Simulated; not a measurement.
# Pb2ClO2: one candidate structure, part 2 of 2

Where does Pb2ClO2 go from the start given, YAl2Si2 type (P-3m1, No. 164)?

DFT PBE, scalar-relativistic, plane waves, PAW. Earlier steps stand in the parts before.

**4. Full relaxation**

File input.yaml:

```yaml
crystal:
  lattice:
    - [4.0424102871, 0.0, 0.0]
    - [-2.0212051436, 3.5008300012, 0.0]
    - [0.0, 0.0, 7.3709048384]
  atoms:
    - { symbol: Pb, position: [0.3333333333, 0.6666666667, 0.702935088] }
    - { symbol: Pb, position: [0.6666666667, 0.3333333333, 0.297064912] }
    - { symbol: Cl, position: [0.0, 0.0, 0.0] }
    - { symbol: O, position: [0.3333333333, 0.6666666667, 0.379816737] }
    - { symbol: O, position: [0.6666666667, 0.3333333333, 0.620183263] }
basis:
  ecutwfc: 420
kpoints:
  mp_grid: { grid: [12, 12, 6] }
hamiltonian:
  xc: pbe
scf:
  occupations: { method: gaussian, width: 0.1 }
output:
  forces: true
  stress: true
  eigenvalues: true
relax:
  adjacent_minimum: "off"
  f_tol: 0.01
  max_steps: 80
  cell: { stress_tol: 0.05 }
```

Run with:

```sh
dft run input.yaml --threads 1 --pin off --max-ram 2560MiB --backend cpu --events-out ev --progress --plain --runs-dir out
```

Output (excerpt; [...] marks lines left out):

```text
Warning: RAYON_NUM_THREADS=1 ignored (pool sized by the plan → 1); use --threads N
[...]
Pseudopotentials: kind: paw
Pseudopotential: Pb, paw, valence charge 14, recommended cutoff 420 eV (normal), Pb.paw
Pseudopotential: Cl, paw, valence charge 7, recommended cutoff 420 eV (normal), Cl.paw
Pseudopotential: O, paw, valence charge 6, recommended cutoff 420 eV (normal), O.paw
Functional definition: PBE
[...]
Crystal: 5 atoms, lattice volume = 104.312 Å³
Basis set: ecut = 420 eV, 2017 PW (Γ), exchange–correlation on 60×60×100 points (8 copies of the dense FFT grid, shifted against one another)
Bands: 29, of which v1, the nominal top of the filled ones, is band 24 counted from 1 (23 counted from 0)
Symmetry: 12 space group operations
Space group: P-3m1 (ITA 164), of the structure as read, at distance tolerance 4.7e-5 Å
k-points: 100 of 864
[...]
        0.000000      -0.000000       0.037399
  P = ⅓ Tr σ = -0.0008 GPa (-0.008 kbar)
--- Band table (eV; the first three rows and the last of 100) ---
[...]
--- Relaxed structure (3 steps of the walk, 3 accepted, 1 SCFs on fresh bases) ---
  F+E_penalty+E_count = -26027.08089723 eV   max|allowed force component| = 5.690e-3 eV/Å   (the final SCF, on the basis selected at the relaxed cell)
  cell:  # Å, volume = 104.2801 Å³
    - [4.041268371236616, 2.8859426281764202e-11, -2.4410133285713738e-21]
    - [-2.0206341856433014, 3.499841072987042, 2.441013328558611e-21]
    - [-4.450927955412702e-21, 2.5697444531342656e-21, 7.372848123270998]
  atoms:
    - { symbol: Pb, position: [0.3333333333333333, 0.6666666666666665, 0.7026691193387331] }
    - { symbol: Pb, position: [0.6666666666666667, 0.33333333333333326, 0.2973308806612668] }
    - { symbol: Cl, position: [-6.224695314762995e-37, -3.151816465255887e-35, -1.1767371265868648e-20] }
    - { symbol: O, position: [0.3333333333333333, 0.6666666666666665, 0.3793975581707158] }
    - { symbol: O, position: [0.6666666666666667, 0.33333333333333326, 0.6206024418292843] }
```

Run time: 75 s. Hardware: 1 thread of Arm Neoverse V1, shared host; peak memory 0.52 GiB.

The steps of the relaxation:

```
step  energy from step 1 (eV/cell)  largest force component (eV/Å)  pressure (GPa)  volume (Å³)
   1                        0.0000                          0.0222           -0.05       104.31
   2                       -0.0001                          0.0342            0.04       104.29
   3                       -0.0002                          0.0057            0.00       104.28
   4                       -0.0001                          0.0057            0.00       104.28
```

Step 1 is the start. Step 4 repeats the geometry before it on a plane-wave basis chosen anew for that cell, so its energy need not be comparable with the rows above.

|  | before | after | change |
| --- | --- | --- | --- |
| a (Å) | 4.042 | 4.041 | 0.0 % |
| b (Å) | 4.042 | 4.041 | 0.0 % |
| c (Å) | 7.371 | 7.373 | 0.0 % |
| volume (Å³/atom) | 20.86 | 20.86 | 0.0 % |
| shortest distance (Å) | 2.382 | 2.383 | +0.1 % |
| space group (0.01 Å) | P-3m1 | P-3m1 | same |

The run keeps the 12 symmetry operations of the start, so it could not have lowered the symmetry.

**5. Variant: chi_scale 0.0, lower_state_search standard**

File input.yaml:

```yaml
crystal:
  lattice:
    - [4.0412683712, 0.0, 0.0]
    - [-2.0206341856, 3.499841073, 0.0]
    - [0.0, 0.0, 7.3728481233]
  atoms:
    - { symbol: Pb, position: [0.3333333333, 0.6666666667, 0.7026691193] }
    - { symbol: Pb, position: [0.6666666667, 0.3333333333, 0.2973308807] }
    - { symbol: Cl, position: [0.0, 0.0, 0.0] }
    - { symbol: O, position: [0.3333333333, 0.6666666667, 0.3793975582] }
    - { symbol: O, position: [0.6666666667, 0.3333333333, 0.6206024418] }
basis:
  ecutwfc: 420
kpoints:
  mp_grid: { grid: [12, 12, 6] }
hamiltonian:
  xc: pbe
scf:
  occupations: { method: gaussian, width: 0.1 }
  initial_density: { chi_scale: 0.0 }
  lower_state_search: standard
output:
  forces: true
  eigenvalues: true
  stress: true
```

Run with:

```sh
dft run input.yaml --threads 1 --pin off --max-ram 2560MiB --backend cpu --events-out ev --progress --plain --runs-dir out
```

Output (excerpt; [...] marks lines left out):

```text
Warning: RAYON_NUM_THREADS=1 ignored (pool sized by the plan → 1); use --threads N
[...]
[... 5 set-up lines as earlier in the session ...]
[...]
Crystal: 5 atoms, lattice volume = 104.280 Å³
Basis set: ecut = 420 eV, 2017 PW (Γ), exchange–correlation on 60×60×100 points (8 copies of the dense FFT grid, shifted against one another)
Bands: 29, of which v1, the nominal top of the filled ones, is band 24 counted from 1 (23 counted from 0)
[... 2 set-up lines as earlier in the session ...]
k-points: 100 of 864
[...]
SCF iter   1: F=—  HF=-26031.109370 eV  |F-HF|=—  |Δ(HF+E_count)|=         —  Δρ=1.13e-1  dr2=1.74e1  ethr=3.10e-3  ⟨swp⟩=6.4  Hψ=11583  notcnv=0
[...]
SCF iter  11: F=-26027.080897 eV  HF=-26027.080897 eV  |F-HF|=1.16e-9  |Δ(HF+E_count)|=   1.16e-8  Δρ=2.71e-6  dr2=2.47e-8  ethr=2.13e-10  ⟨swp⟩=11.8  Hψ=14900  notcnv=0
[...]
SCF converged after 11 iterations
Free energy (F): -26027.080897 eV
[...]
E sigma→0 (E₀):  -26027.065868 eV
Entropy (-TS):   -0.030058 eV (-6.012 meV/atom)
Fermi energy:    6.714113 eV
[...]
--- Forces (eV/Å), atoms counted from 1 ---
  atom   1  Pb     0.00000000    -0.00000000     0.00562449
  atom   2  Pb     0.00000000     0.00000000    -0.00562449
  atom   3  Cl    -0.00000000    -0.00000000     0.00000000
  atom   4  O     -0.00000000    -0.00000000    -0.00400659
  atom   5  O      0.00000000     0.00000000     0.00400659
[...]
--- Stress (GPa, compression-positive) ---
       -0.019803       0.000000       0.000000
        0.000000      -0.019803      -0.000000
        0.000000      -0.000000       0.037499
  P = ⅓ Tr σ = -0.0007 GPa (-0.007 kbar)
--- Band table (eV; the first three rows and the last of 100) ---
[...]
```

Run time: 21 s. Hardware: 1 thread of Arm Neoverse V1, shared host; peak memory 0.48 GiB.

```csv
run,ending,energy change,pressure (GPa),gap (eV),force (eV/Å),cycles,time
step 4,converged,0,0.0,0.00,0.01,-,75 s
variant,converged,0.0 meV/atom,0.0,0.00,0.01,11,21 s
```

The changed input (start and search for lower states) leaves the energy the same to the digits printed.

**6. Results**

The summary covers parts 1 to 2. Changes of volume or cell count from the first structure of part 1.

Formation energies count from the elements, computed with the same settings in runs not shown here.

| quantity | value |
| --- | --- |
| cell | a = 4.041 Å, b = 4.041 Å, c = 7.373 Å, α = 90.00°, β = 90.00°, γ = 120.00° |
| space group | P-3m1 (No. 164) |
| volume | 20.86 Å³/atom |
| gap on the mesh | none (metal) |
| formation energy from the elements | -0.972 eV/atom |

The space group stayed P-3m1, and from the first guess the volume went from 20.98 to 20.86 Å³/atom. With -0.97 eV/atom it lies under the elements, which doesn't yet make it stable against other compounds of them. The runs treat Pb without spin-orbit coupling. The final runs have no spin polarisation, so a magnetic state may lie lower.

